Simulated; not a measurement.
# Be3Cl5: what a guessed cell relaxes into

Where does this trial cell of Be3Cl5 go when cell and atoms are let free?

Program: an electronic-structure code. Level of theory: DFT PBE, scalar-relativistic, plane waves, PAW. These are calculated values, not measurements.

## 1. The starting structure

It takes space group Pm-3m (No. 221, cubic). The conventional cell has a = 5.785 Å, b = 5.785 Å, c = 5.785 Å, α = 90.00°, β = 90.00°, γ = 90.00°. Be (site symmetry 4/mmm) has 6 Cl at 2.89 Å as nearest neighbours. Cl (site symmetry 4/mmm) has 4 Be at 2.89 Å and 2 Cl at 2.89 Å as nearest neighbours. Around Cl (site symmetry m-3m) lie 6 Cl at 2.89 Å. Around Cl (site symmetry m-3m) lie 6 Be at 2.89 Å.

Coordinates:

```
CELL_PARAMETERS angstrom
5.78459 0.00000 0.00000
0.00000 5.78459 0.00000
0.00000 0.00000 5.78459
ATOMIC_POSITIONS crystal
Be 0.00000 0.50000 0.50000
Be 0.50000 0.00000 0.50000
Be 0.50000 0.50000 0.00000
Cl 0.50000 0.00000 0.00000
Cl 0.00000 0.50000 0.00000
Cl 0.00000 0.00000 0.50000
Cl 0.00000 0.00000 0.00000
Cl 0.50000 0.50000 0.50000
```

A structure generator made this guess: random cell by space group and Wyckoff sites (Pm-3m, No. 221). Lengths come from tabulated atomic sizes and are only a guess.

## 2. Probe: one point on a coarse mesh

Input file input.yaml:

```yaml
crystal:
  lattice:
    - [5.78458548, 0.0, 0.0]
    - [0.0, 5.78458548, 0.0]
    - [0.0, 0.0, 5.78458548]
  atoms:
    - { symbol: Be, position: [0.0, 0.5, 0.5] }
    - { symbol: Be, position: [0.5, 0.0, 0.5] }
    - { symbol: Be, position: [0.5, 0.5, 0.0] }
    - { symbol: Cl, position: [0.5, 0.0, 0.0] }
    - { symbol: Cl, position: [0.0, 0.5, 0.0] }
    - { symbol: Cl, position: [0.0, 0.0, 0.5] }
    - { symbol: Cl, position: [0.0, 0.0, 0.0] }
    - { symbol: Cl, position: [0.5, 0.5, 0.5] }
basis:
  ecutwfc: 420
kpoints:
  mp_grid: { grid: [4, 4, 4] }
hamiltonian:
  xc: pbe
scf:
  occupations: { method: gaussian, width: 0.1 }
  lower_state_search: "off"
output:
  forces: true
  stress: true
  eigenvalues: true
```

On the command line:

```
$ dft run input.yaml --threads 1 --pin off --max-ram 2048MiB --backend cpu --events-out ev --progress --plain --runs-dir out
```

The log of the run (excerpt; [...] marks lines left out):

```text
[...]
SCF converged after 9 iterations
Free energy (F): -5671.334234 eV
[...]
E sigma→0 (E₀):  -5671.314040 eV
Entropy (-TS):   -0.040389 eV (-5.049 meV/atom)
Fermi energy:    2.767433 eV
[...]
--- Forces (eV/Å), atoms counted from 1 ---
  atom   1  Be     0.00000000     0.00000000     0.00000000
  atom   2  Be    -0.00000000    -0.00000000    -0.00000000
  atom   3  Be     0.00000000     0.00000000     0.00000000
  atom   4  Cl     0.00000000    -0.00000000    -0.00000000
  atom   5  Cl     0.00000000    -0.00000000    -0.00000000
  atom   6  Cl     0.00000000     0.00000000    -0.00000000
  atom   7  Cl    -0.00000000     0.00000000     0.00000000
  atom   8  Cl     0.00000000    -0.00000000     0.00000000
[...]
--- Stress (GPa, compression-positive) ---
       -6.011959      -0.000000       0.000000
        0.000000      -6.011959       0.000000
       -0.000000       0.000000      -6.011959
  P = ⅓ Tr σ = -6.0120 GPa (-60.120 kbar)
--- Band table (eV; the first three rows and the last of 10) ---
[...]
```

It took 1.4 s on 1 thread of AMD EPYC 9R45 (Zen 5), shared host; peak memory 0.42 GiB.

The probe gives pressure -6.0 GPa, largest force 0.00 eV/Å, gap on this mesh none (metal). A cheap, loose relaxation comes first.

## 3. A loose first relaxation

Changes to input.yaml since step 2:

```diff
@@ -27 +27,6 @@
   eigenvalues: true
+relax:
+  adjacent_minimum: "off"
+  f_tol: 0.04
+  max_steps: 70
+  cell: { stress_tol: 0.4 }
```

On the command line:

```
$ dft run input.yaml --threads 1 --pin off --max-ram 2048MiB --backend cpu --events-out ev --progress --plain --runs-dir out
```

The log of the run:

```text
Warning: RAYON_NUM_THREADS=1 ignored (pool sized by the plan → 1); use --threads N
Engine: dft, x86_64-unknown-linux-gnu
Pseudopotentials: kind: paw
Pseudopotential: Be, paw, valence charge 2, recommended cutoff 420 eV (normal), Be.paw
Pseudopotential: Cl, paw, valence charge 7, recommended cutoff 420 eV (normal), Cl.paw
Functional definition: PBE
  parameter kappa = 0.804
  parameter beta = 0.06672455060314922
  exchange = pbe_x(kappa = kappa, mu = beta*pi^2/3)
  correlation = pbe_c(beta = beta)
Crystal: 8 atoms, lattice volume = 193.560 Å³
Basis set: ecut = 420 eV, 3791 PW (Γ), exchange–correlation on 80×80×80 points (8 copies of the dense FFT grid, shifted against one another)
Bands: 29, of which v1, the nominal top of the filled ones, is band 21 counted from 1 (20 counted from 0)
Symmetry: 48 space group operations
Space group: Pm-3m (ITA 221), of the structure as read, at distance tolerance 5.8e-5 Å
k-points: 10 of 64
Non-local potential: Be, projectors of the file, l = 0: 2, l = 1: 2, l = 2: 1
Non-local potential: Cl, projectors of the file, l = 0: 2, l = 1: 2, l = 2: 2
PAW form: soft (Blöchl's): semilocal exchange-correlation on the pseudo side does not see the compensation charge
PAW one-centre angular grid: Be, 110 points (default); XC on 64 Gauss nodes
PAW one-centre angular grid: Cl, 110 points (default); XC on 64 Gauss nodes
Initial density: superposition of atomic densities (neutral atoms: chi_scale 0, normalization atom), corrected by the library's trained network
Initial wavefunctions: pseudopotential atomic-orbital guess
Functional: x = pbe(κ = 0.804, μ = 0.2195149727645171), c = pbe(β = 0.06672455060314922)
SCF iter   1: F=—  HF=-5671.514343 eV  |F-HF|=—  |Δ(HF+E_count)|=         —  Δρ=1.13e-2  dr2=9.53e-1  ethr=1.77e-3  ⟨swp⟩=7.7  Hψ=1467  notcnv=0  defer=2
preconditioner: auto → Kerker (q_TF=auto, 2.106 Å⁻¹)  [metal: Δε(μ)=0.122 eV  Ē_g=8.450 eV  σ=0.100 eV  W_gap=0.48  n_scr=26 (ndim 8)  ℏωp=17.1 eV  f_vac=0.000  D(μ)=3.48/eV (n_scr^D=18)]
SCF iter   2: F=—  HF=-5671.348341 eV  |F-HF|=—  |Δ(HF+E_count)|=   1.66e-1  Δρ=2.74e-3  dr2=5.60e-2  ethr=1.77e-3  ⟨swp⟩=1.8  Hψ=381  notcnv=0  defer=3
preconditioner: auto → Resta (q_TF=auto, 2.106 Å⁻¹)  ε∞=4.9  [insulator: Δε(μ)=0.189 eV  Ē_g=8.600 eV  σ=0.100 eV  W_gap=0.77  n_scr=26 (ndim 8)  ℏωp=17.1 eV  f_vac=0.000  D(μ)=6.85/eV (n_scr^D=56)  ε∞_Penn≈4.9]
SCF iter   3: F=—  HF=-5671.337496 eV  |F-HF|=—  |Δ(HF+E_count)|=   1.08e-2  Δρ=1.83e-3  dr2=1.19e-2  ethr=1.37e-4  ⟨swp⟩=1.0  Hψ=269  notcnv=0  defer=13
SCF iter   4: F=—  HF=-5671.334356 eV  |F-HF|=—  |Δ(HF+E_count)|=   3.14e-3  Δρ=5.63e-4  dr2=2.99e-3  ethr=2.90e-5  ⟨swp⟩=2.0  Hψ=435  notcnv=0  defer=13
SCF iter   5: F=—  HF=-5671.334458 eV  |F-HF|=—  |Δ(HF+E_count)|=   1.02e-4  Δρ=7.09e-4  dr2=3.30e-3  ethr=7.29e-6  ⟨swp⟩=2.0  Hψ=379  notcnv=0  defer=13
SCF iter   6: F=—  HF=-5671.334201 eV  |F-HF|=—  |Δ(HF+E_count)|=   2.57e-4  Δρ=2.66e-4  dr2=4.71e-4  ethr=7.29e-6  ⟨swp⟩=1.0  Hψ=269  notcnv=0  defer=13
SCF iter   7: F=—  HF=-5671.334155 eV  |F-HF|=—  |Δ(HF+E_count)|=   4.55e-5  Δρ=3.92e-5  dr2=1.03e-5  ethr=1.15e-6  ⟨swp⟩=1.0  Hψ=269  notcnv=0  defer=13
SCF iter   8: F=—  HF=-5671.334234 eV  |F-HF|=—  |Δ(HF+E_count)|=   7.89e-5  Δρ=6.25e-6  dr2=2.52e-7  ethr=2.52e-8  ⟨swp⟩=2.7  Hψ=402  notcnv=0  defer=17
SCF iter   9: F=-5671.334234 eV  HF=-5671.334234 eV  |F-HF|=1.22e-9  |Δ(HF+E_count)|=  9.73e-10  Δρ=6.07e-7  dr2=1.76e-9  ethr=2.44e-10  ⟨swp⟩=8.9  Hψ=1218  notcnv=0
SCF 1 converged in 9 iterations: F = -5671.334234 eV  dr2 = 1.76e-9
relax step   1: F+E_penalty+E_count = -5671.33423436 eV  Δ(F+E_penalty+E_count) = +0.000e0 eV  max|allowed force component| = 2.222e-29 eV/Å  Δτ_max = 0.0000 Å  P = -6.012 GPa  Ω = 193.560 Å³  (9 SCF iters, dr2 threshold 1.00e-7 eV, accepted)
Crystal: 8 atoms, lattice volume = 166.610 Å³
Basis set: ecut = 420 eV, 3239 PW (Γ), exchange–correlation on 80×80×80 points (8 copies of the dense FFT grid, shifted against one another)
Initial density: handed on by an earlier stage of this run
Initial wavefunctions: those handed on with the density
iter 1 solved again at ethr=3.01e-4 eV; its pass at ethr=3.10e-3 eV (dr2=1.24e-1 eV) is discarded
SCF iter   1: F=—  HF=-5672.167775 eV  |F-HF|=—  |Δ(HF+E_count)|=         —  Δρ=5.04e-3  dr2=1.26e-1  ethr=3.01e-4  ⟨swp⟩=1.0  Hψ=1458  notcnv=0
preconditioner: auto → Kerker (q_TF=auto, 2.160 Å⁻¹)  [metal: Δε(μ)=0.055 eV  Ē_g=9.278 eV  σ=0.100 eV  W_gap=0.30  n_scr=26 (ndim 8)  ℏωp=18.4 eV  f_vac=0.000  D(μ)=8.52/eV (n_scr^D=80)]
SCF iter   2: F=—  HF=-5672.152651 eV  |F-HF|=—  |Δ(HF+E_count)|=   1.51e-2  Δρ=2.80e-3  dr2=3.84e-2  ethr=3.01e-4  ⟨swp⟩=1.0  Hψ=290  notcnv=0
SCF iter   3: F=—  HF=-5672.146298 eV  |F-HF|=—  |Δ(HF+E_count)|=   6.35e-3  Δρ=6.43e-4  dr2=1.80e-3  ethr=9.38e-5  ⟨swp⟩=1.6  Hψ=350  notcnv=0
SCF iter   4: F=—  HF=-5672.146285 eV  |F-HF|=—  |Δ(HF+E_count)|=   1.26e-5  Δρ=1.35e-4  dr2=4.37e-5  ethr=4.39e-6  ⟨swp⟩=1.3  Hψ=302  notcnv=0
SCF iter   5: F=—  HF=-5672.146000 eV  |F-HF|=—  |Δ(HF+E_count)|=   2.85e-4  Δρ=3.44e-5  dr2=3.06e-6  ethr=1.07e-7  ⟨swp⟩=2.2  Hψ=458  notcnv=0
SCF iter   6: F=-5672.146004 eV  HF=-5672.146004 eV  |F-HF|=1.76e-8  |Δ(HF+E_count)|=   3.94e-6  Δρ=9.89e-6  dr2=2.94e-7  ethr=1.95e-9  ⟨swp⟩=5.6  Hψ=1231  notcnv=0
SCF 2 converged in 6 iterations: F = -5672.146004 eV  dr2 = 2.94e-7
relax step   2: F+E_penalty+E_count = -5672.14600356 eV  Δ(F+E_penalty+E_count) = -8.118e-1 eV  max|allowed force component| = 3.473e-30 eV/Å  Δτ_max = 0.0000 Å  P = -3.181 GPa  Ω = 166.610 Å³  energy of the carried Pulay correction = +7.643e-4 eV  (6 SCF iters, dr2 threshold 8.00e-7 eV, accepted)
Crystal: 8 atoms, lattice volume = 144.171 Å³
Basis set: ecut = 420 eV, 2801 PW (Γ), exchange–correlation on 80×80×80 points (8 copies of the dense FFT grid, shifted against one another)
iter 1 solved again at ethr=9.62e-4 eV; its pass at ethr=3.10e-3 eV (dr2=3.95e-1 eV) is discarded
SCF iter   1: F=—  HF=-5672.338172 eV  |F-HF|=—  |Δ(HF+E_count)|=         —  Δρ=9.25e-3  dr2=4.00e-1  ethr=9.62e-4  ⟨swp⟩=1.3  Hψ=1442  notcnv=0
preconditioner: auto → Resta (q_TF=auto, 2.212 Å⁻¹)  ε∞=4.9  [insulator: Δε(μ)=0.103 eV  Ē_g=9.985 eV  σ=0.100 eV  W_gap=0.53  n_scr=26 (ndim 8)  ℏωp=19.8 eV  f_vac=0.000  D(μ)=2.54/eV (n_scr^D=18)  ε∞_Penn≈4.9]
SCF iter   2: F=—  HF=-5672.307959 eV  |F-HF|=—  |Δ(HF+E_count)|=   3.02e-2  Δρ=1.14e-2  dr2=4.49e-1  ethr=9.62e-4  ⟨swp⟩=2.5  Hψ=447  notcnv=0
SCF iter   3: F=—  HF=-5672.277589 eV  |F-HF|=—  |Δ(HF+E_count)|=   3.04e-2  Δρ=3.17e-3  dr2=4.01e-2  ethr=9.62e-4  ⟨swp⟩=1.0  Hψ=370  notcnv=0  defer=1
SCF iter   4: F=—  HF=-5672.274300 eV  |F-HF|=—  |Δ(HF+E_count)|=   3.29e-3  Δρ=3.58e-3  dr2=4.71e-2  ethr=9.78e-5  ⟨swp⟩=1.4  Hψ=330  notcnv=0  defer=2
SCF iter   5: F=—  HF=-5672.271824 eV  |F-HF|=—  |Δ(HF+E_count)|=   2.48e-3  Δρ=1.64e-3  dr2=9.54e-3  ethr=9.78e-5  ⟨swp⟩=1.0  Hψ=264  notcnv=0  defer=2
SCF iter   6: F=—  HF=-5672.271181 eV  |F-HF|=—  |Δ(HF+E_count)|=   6.44e-4  Δρ=3.02e-4  dr2=2.71e-4  ethr=2.33e-5  ⟨swp⟩=1.0  Hψ=264  notcnv=0  defer=2
SCF iter   7: F=—  HF=-5672.270991 eV  |F-HF|=—  |Δ(HF+E_count)|=   1.89e-4  Δρ=9.69e-5  dr2=4.62e-5  ethr=6.62e-7  ⟨swp⟩=1.6  Hψ=318  notcnv=0  defer=1
SCF iter   8: F=—  HF=-5672.270989 eV  |F-HF|=—  |Δ(HF+E_count)|=   2.02e-6  Δρ=3.11e-5  dr2=4.63e-6  ethr=1.13e-7  ⟨swp⟩=1.0  Hψ=264  notcnv=0  defer=1
SCF iter   9: F=-5672.270989 eV  HF=-5672.270989 eV  |F-HF|=1.63e-8  |Δ(HF+E_count)|=   2.16e-7  Δρ=2.94e-6  dr2=3.07e-8  ethr=1.95e-9  ⟨swp⟩=6.4  Hψ=1173  notcnv=0
SCF 3 converged in 9 iterations: F = -5672.270989 eV  dr2 = 3.07e-8
relax step   3: F+E_penalty+E_count = -5672.27098901 eV  Δ(F+E_penalty+E_count) = -1.250e-1 eV  max|allowed force component| = 7.198e-30 eV/Å  Δτ_max = 0.0000 Å  P = +2.013 GPa  Ω = 144.171 Å³  energy of the carried Pulay correction = +1.494e-3 eV  (9 SCF iters, dr2 threshold 8.00e-7 eV, accepted)
Crystal: 8 atoms, lattice volume = 151.787 Å³
Basis set: ecut = 420 eV, 2945 PW (Γ), exchange–correlation on 80×80×80 points (8 copies of the dense FFT grid, shifted against one another)
iter 1 solved again at ethr=5.63e-4 eV; its pass at ethr=3.10e-3 eV (dr2=2.31e-1 eV) is discarded
SCF iter   1: F=—  HF=-5672.330899 eV  |F-HF|=—  |Δ(HF+E_count)|=         —  Δρ=6.67e-3  dr2=2.33e-1  ethr=5.63e-4  ⟨swp⟩=1.1  Hψ=1391  notcnv=0
preconditioner: auto → Resta (q_TF=auto, 2.194 Å⁻¹)  ε∞=4.8  [insulator: Δε(μ)=0.281 eV  Ē_g=9.929 eV  σ=0.100 eV  W_gap=0.60  n_scr=26 (ndim 8)  ℏωp=19.3 eV  f_vac=0.000  D(μ)=11.04/eV (n_scr^D=122)  ε∞_Penn≈4.8]
SCF iter   2: F=—  HF=-5672.314731 eV  |F-HF|=—  |Δ(HF+E_count)|=   1.62e-2  Δρ=2.29e-3  dr2=2.92e-2  ethr=5.63e-4  ⟨swp⟩=1.0  Hψ=290  notcnv=0
preconditioner: auto → Kerker (q_TF=auto, 2.194 Å⁻¹)  [metal: Δε(μ)=0.042 eV  Ē_g=9.881 eV  σ=0.100 eV  W_gap=0.23  n_scr=26 (ndim 8)  ℏωp=19.3 eV  f_vac=0.000  D(μ)=11.24/eV (n_scr^D=122)]
SCF iter   3: F=—  HF=-5672.312488 eV  |F-HF|=—  |Δ(HF+E_count)|=   2.24e-3  Δρ=6.60e-4  dr2=7.79e-4  ethr=7.13e-5  ⟨swp⟩=1.0  Hψ=290  notcnv=0
SCF iter   4: F=—  HF=-5672.312265 eV  |F-HF|=—  |Δ(HF+E_count)|=   2.23e-4  Δρ=1.65e-4  dr2=8.07e-5  ethr=1.90e-6  ⟨swp⟩=2.6  Hψ=465  notcnv=0
SCF iter   5: F=—  HF=-5672.312276 eV  |F-HF|=—  |Δ(HF+E_count)|=   1.07e-5  Δρ=7.52e-5  dr2=2.64e-5  ethr=1.97e-7  ⟨swp⟩=1.0  Hψ=290  notcnv=0
SCF iter   6: F=—  HF=-5672.312275 eV  |F-HF|=—  |Δ(HF+E_count)|=   3.56e-7  Δρ=2.75e-5  dr2=3.55e-6  ethr=6.43e-8  ⟨swp⟩=1.0  Hψ=290  notcnv=0
SCF iter   7: F=-5672.312275 eV  HF=-5672.312275 eV  |F-HF|=5.04e-8  |Δ(HF+E_count)|=   6.54e-8  Δρ=3.94e-6  dr2=7.23e-8  ethr=1.95e-9  ⟨swp⟩=4.6  Hψ=970  notcnv=0
SCF 4 converged in 7 iterations: F = -5672.312275 eV  dr2 = 7.23e-8
relax step   4: F+E_penalty+E_count = -5672.31227527 eV  Δ(F+E_penalty+E_count) = -4.129e-2 eV  max|allowed force component| = 1.855e-30 eV/Å  Δτ_max = 0.0000 Å  P = -0.175 GPa  Ω = 151.787 Å³  energy of the carried Pulay correction = +1.236e-3 eV  (7 SCF iters, dr2 threshold 8.00e-7 eV, accepted)
Basis set: ecut = 420 eV, 2945 PW (Γ), exchange–correlation on 72×72×72 points (8 copies of the dense FFT grid, shifted against one another)
Initial wavefunctions: pseudopotential atomic-orbital guess (no wavefunctions were taken with the density)
iter 1 solved again at ethr=1.96e-7 eV; its pass at ethr=3.10e-3 eV (dr2=8.04e-5 eV) is discarded
SCF iter   1: F=—  HF=-5672.311143 eV  |F-HF|=—  |Δ(HF+E_count)|=         —  Δρ=3.51e-5  dr2=3.03e-7  ethr=1.96e-7  ⟨swp⟩=3.0  Hψ=2213  notcnv=0
preconditioner: auto → Kerker (q_TF=auto, 2.194 Å⁻¹)  [metal: Δε(μ)=0.038 eV  Ē_g=9.857 eV  σ=0.100 eV  W_gap=0.21  n_scr=26 (ndim 8)  ℏωp=19.3 eV  f_vac=0.000  D(μ)=10.60/eV (n_scr^D=122)]
SCF iter   2: F=—  HF=-5672.311674 eV  |F-HF|=—  |Δ(HF+E_count)|=   5.31e-4  Δρ=1.80e-5  dr2=7.95e-8  ethr=7.39e-10  ⟨swp⟩=2.1  Hψ=506  notcnv=0
SCF iter   3: F=—  HF=-5672.311675 eV  |F-HF|=—  |Δ(HF+E_count)|=   7.62e-7  Δρ=6.84e-6  dr2=2.02e-8  ethr=1.94e-10  ⟨swp⟩=2.4  Hψ=473  notcnv=0
SCF iter   4: F=—  HF=-5672.311675 eV  |F-HF|=—  |Δ(HF+E_count)|=   1.30e-7  Δρ=2.30e-6  dr2=2.70e-8  ethr=4.92e-11  ⟨swp⟩=2.0  Hψ=427  notcnv=0
SCF iter   5: F=—  HF=-5672.311675 eV  |F-HF|=—  |Δ(HF+E_count)|=  9.52e-10  Δρ=1.01e-6  dr2=5.50e-9  ethr=4.92e-11  ⟨swp⟩=1.0  Hψ=290  notcnv=0
SCF iter   6: F=-5672.311675 eV  HF=-5672.311675 eV  |F-HF|=3.68e-10  |Δ(HF+E_count)|=  1.18e-10  Δρ=2.94e-7  dr2=4.46e-10  ethr=1.25e-11  ⟨swp⟩=4.0  Hψ=781  notcnv=0
SCF 5 converged in 6 iterations: F = -5672.311675 eV  dr2 = 4.46e-10
relax step   5: F+E_penalty+E_count = -5672.31167489 eV  Δ(F+E_penalty+E_count) = +6.004e-4 eV  max|allowed force component| = 4.224e-30 eV/Å  Δτ_max = 0.0000 Å  P = -0.179 GPa  Ω = 151.787 Å³  stress off target by 1.79e-1 GPa  SCF on the basis re-selected at this cell (its energy is not comparable with the rows above)  (6 SCF iters)
basis re-selected at this cell: Δ(F+E_penalty+E_count) = +6.004e-4 eV, ΔP = -0.003 GPa vs the last step (what re-selecting the basis moved, of the pressure what is left beyond the Pulay correction that the steps carried, after the strain that the cell walked since its last selection, with what the two solves' SCF thresholds leave and, on support functions, any second-order correction that the steps lacked; it is no measure of the basis error at this ecutwfc). The dense FFT grid was sized anew with the basis: this SCF ran on 36×36×36 points, the steps before it on 40×40×40, so part of this shift can come from that change (see relax.cell in the input reference). This SCF's stress stands 1.79e-1 GPa from its target on what of the cell is left free (relax.cell.stress_tol is 4.00e-1 GPa) and its largest allowed force component is 4.22e-30 eV/Å (relax.f_tol is 4.00e-2 eV/Å): within both
SCF converged after 6 iterations
Free energy (F): -5672.311675 eV
Harris-Foulkes:  -5672.311675 eV  (|F-HF|=3.68e-10)
Internal energy: -5672.258662 eV  (E = F + TS)
E sigma→0 (E₀):  -5672.285169 eV
Entropy (-TS):   -0.053012 eV (-6.627 meV/atom)
Fermi energy:    5.630900 eV
--- Per-component energies (eV) ---
  E_band       = -75.314598
  E_kinetic    = 842.898036
  E_local      = -1203.662689  (includes V_loc(G=0)·N_el)
  E_nonlocal   = 158.436168
  E_hartree    = 386.046686
  E_xc         = -584.621791
  E_vxc        = -659.400804  (∫ρ·V_xc dr)
  E_paw        = -3472.243092  (= ΣΔE_a)
  E_vpaw       = 14.320331  (= ΣTr[D̂ρ^β])
  E_aug_tail   = 0.000461  (compensation charges beyond the density's cutoff)
  E_ewald      = -1799.112440
  E_smearing   = -0.053012  (= −TS)
  E_closure    = -0.000000  (closes the sum)
  Σ components = -5672.311675   (vs F -5672.311675, Δ=0.00e0)
--- Forces (eV/Å), atoms counted from 1 ---
  atom   1  Be     0.00000000     0.00000000    -0.00000000
  atom   2  Be    -0.00000000    -0.00000000    -0.00000000
  atom   3  Be    -0.00000000    -0.00000000     0.00000000
  atom   4  Cl     0.00000000    -0.00000000     0.00000000
  atom   5  Cl    -0.00000000    -0.00000000     0.00000000
  atom   6  Cl     0.00000000    -0.00000000     0.00000000
  atom   7  Cl    -0.00000000     0.00000000     0.00000000
  atom   8  Cl     0.00000000     0.00000000     0.00000000
  max |Σ_I F_I| component: 3.29e-30 eV/Å
--- Stress (GPa, compression-positive) ---
       -0.178560      -0.000000      -0.000000
       -0.000000      -0.178560       0.000000
       -0.000000       0.000000      -0.178560
  P = ⅓ Tr σ = -0.1786 GPa (-1.786 kbar)
--- Band table (eV; the first three rows and the last of 10) ---
  k-point 0: bands = ["-12.0814", "-11.5314", "-10.6961", "-10.6961", "-8.5482", "-1.6071", "-1.6071", "-1.6071", "-0.3189", "-0.3189", "-0.3189", "0.4701", "0.4701", "0.4701", "1.2696", "1.2696", "1.2696", "3.8168", "4.1583", "4.1583", "5.7013", "5.7013", "5.7013", "9.5728", "9.5728", "9.5728", "10.7308", "10.7308", "10.7308"]
  k-point 1: bands = ["-11.9792", "-11.5349", "-10.7779", "-10.6947", "-8.7019", "-1.4247", "-1.4247", "-1.1998", "-0.4483", "-0.4483", "-0.1104", "0.2778", "0.4485", "0.4485", "0.9454", "1.0863", "1.0863", "4.5079", "4.6952", "4.7422", "4.8851", "5.6943", "5.6943", "9.2931", "9.6786", "9.7659", "9.8052", "9.8052", "9.8595"]
  k-point 2: bands = ["-11.8370", "-11.5681", "-10.8700", "-10.6933", "-8.8467", "-1.0146", "-1.0146", "-0.8656", "-0.8656", "-0.6840", "-0.3202", "0.1161", "0.6855", "0.6855", "0.7108", "0.7108", "1.6297", "2.8388", "5.6895", "5.6895", "5.7043", "5.7221", "5.9671", "7.9963", "8.1693", "8.2638", "10.0784", "10.0784", "10.3062"]
  k-point 9: bands = ["-11.7928", "-10.9050", "-10.9050", "-10.9050", "-9.7654", "-1.8898", "-1.8898", "-1.8898", "0.9500", "0.9500", "0.9500", "1.4286", "1.4286", "1.4286", "1.6836", "1.6836", "1.6991", "2.4985", "2.4985", "2.4985", "6.2298", "6.8754", "6.8754", "6.8754", "7.8120", "7.8120", "8.0778", "8.0778", "8.0778"]
--- Relaxed structure (4 steps of the walk, 4 accepted, 1 SCFs on fresh bases) ---
  F+E_penalty+E_count = -5672.31167489 eV   max|allowed force component| = 4.224e-30 eV/Å   (the final SCF, on the basis selected at the relaxed cell)
  cell:  # Å, volume = 151.7867 Å³
    - [5.3343063133989475, 4.875010171730191e-33, -2.311115933264683e-33]
    - [8.983660719756294e-33, 5.3343063133989475, 0.0]
    - [-1.2839532962581571e-33, 0.0, 5.3343063133989475]
  atoms:
    - { symbol: Be, position: [-5.049616362462305e-34, 0.5, 0.5] }
    - { symbol: Be, position: [0.5, -2.441572746684433e-34, 0.5] }
    - { symbol: Be, position: [0.5, 0.5, -6.10393186671398e-35] }
    - { symbol: Cl, position: [0.5, 1.5537281115276374e-34, 2.774514484871089e-35] }
    - { symbol: Cl, position: [-9.044917220677744e-34, 0.5, 7.213737660664636e-35] }
    - { symbol: Cl, position: [-1.1264528808572497e-33, 1.1098057939482818e-34, 0.5] }
    - { symbol: Cl, position: [6.93628621217316e-34, 5.549028969740187e-34, -1.498237821829703e-34] }
    - { symbol: Cl, position: [0.5, 0.5, 0.5] }
```

Run time: 6.1 s. Hardware: 1 thread of AMD EPYC 9R45 (Zen 5), shared host; peak memory 0.45 GiB.

The steps of the relaxation:

| step | energy from step 1 (eV/cell) | largest force component (eV/Å) | pressure (GPa) | volume (Å³) |
| --- | --- | --- | --- | --- |
| 1 | 0.0000 | 0.0000 | -6.01 | 193.56 |
| 2 | -0.8118 | 0.0000 | -3.18 | 166.61 |
| 3 | -0.9368 | 0.0000 | 2.01 | 144.17 |
| 4 | -0.9780 | 0.0000 | -0.18 | 151.79 |
| 5 | -0.9774 | 0.0000 | -0.18 | 151.79 |

Step 1 is the start. Step 5 repeats the geometry before it on a plane-wave basis chosen anew for that cell, so its energy need not be comparable with the rows above.

|  | before | after | change |
| --- | --- | --- | --- |
| a (Å) | 5.785 | 5.334 | -7.8 % |
| b (Å) | 5.785 | 5.334 | -7.8 % |
| c (Å) | 5.785 | 5.334 | -7.8 % |
| volume (Å³/atom) | 24.20 | 18.97 | -21.6 % |
| shortest distance (Å) | 2.892 | 2.667 | -7.8 % |
| space group (0.01 Å) | Pm-3m | Pm-3m | same |

Forces and stress were held to the start's 48 operations: a distortion of lower symmetry was not tested.

(Part 1 of 2 ends here.)
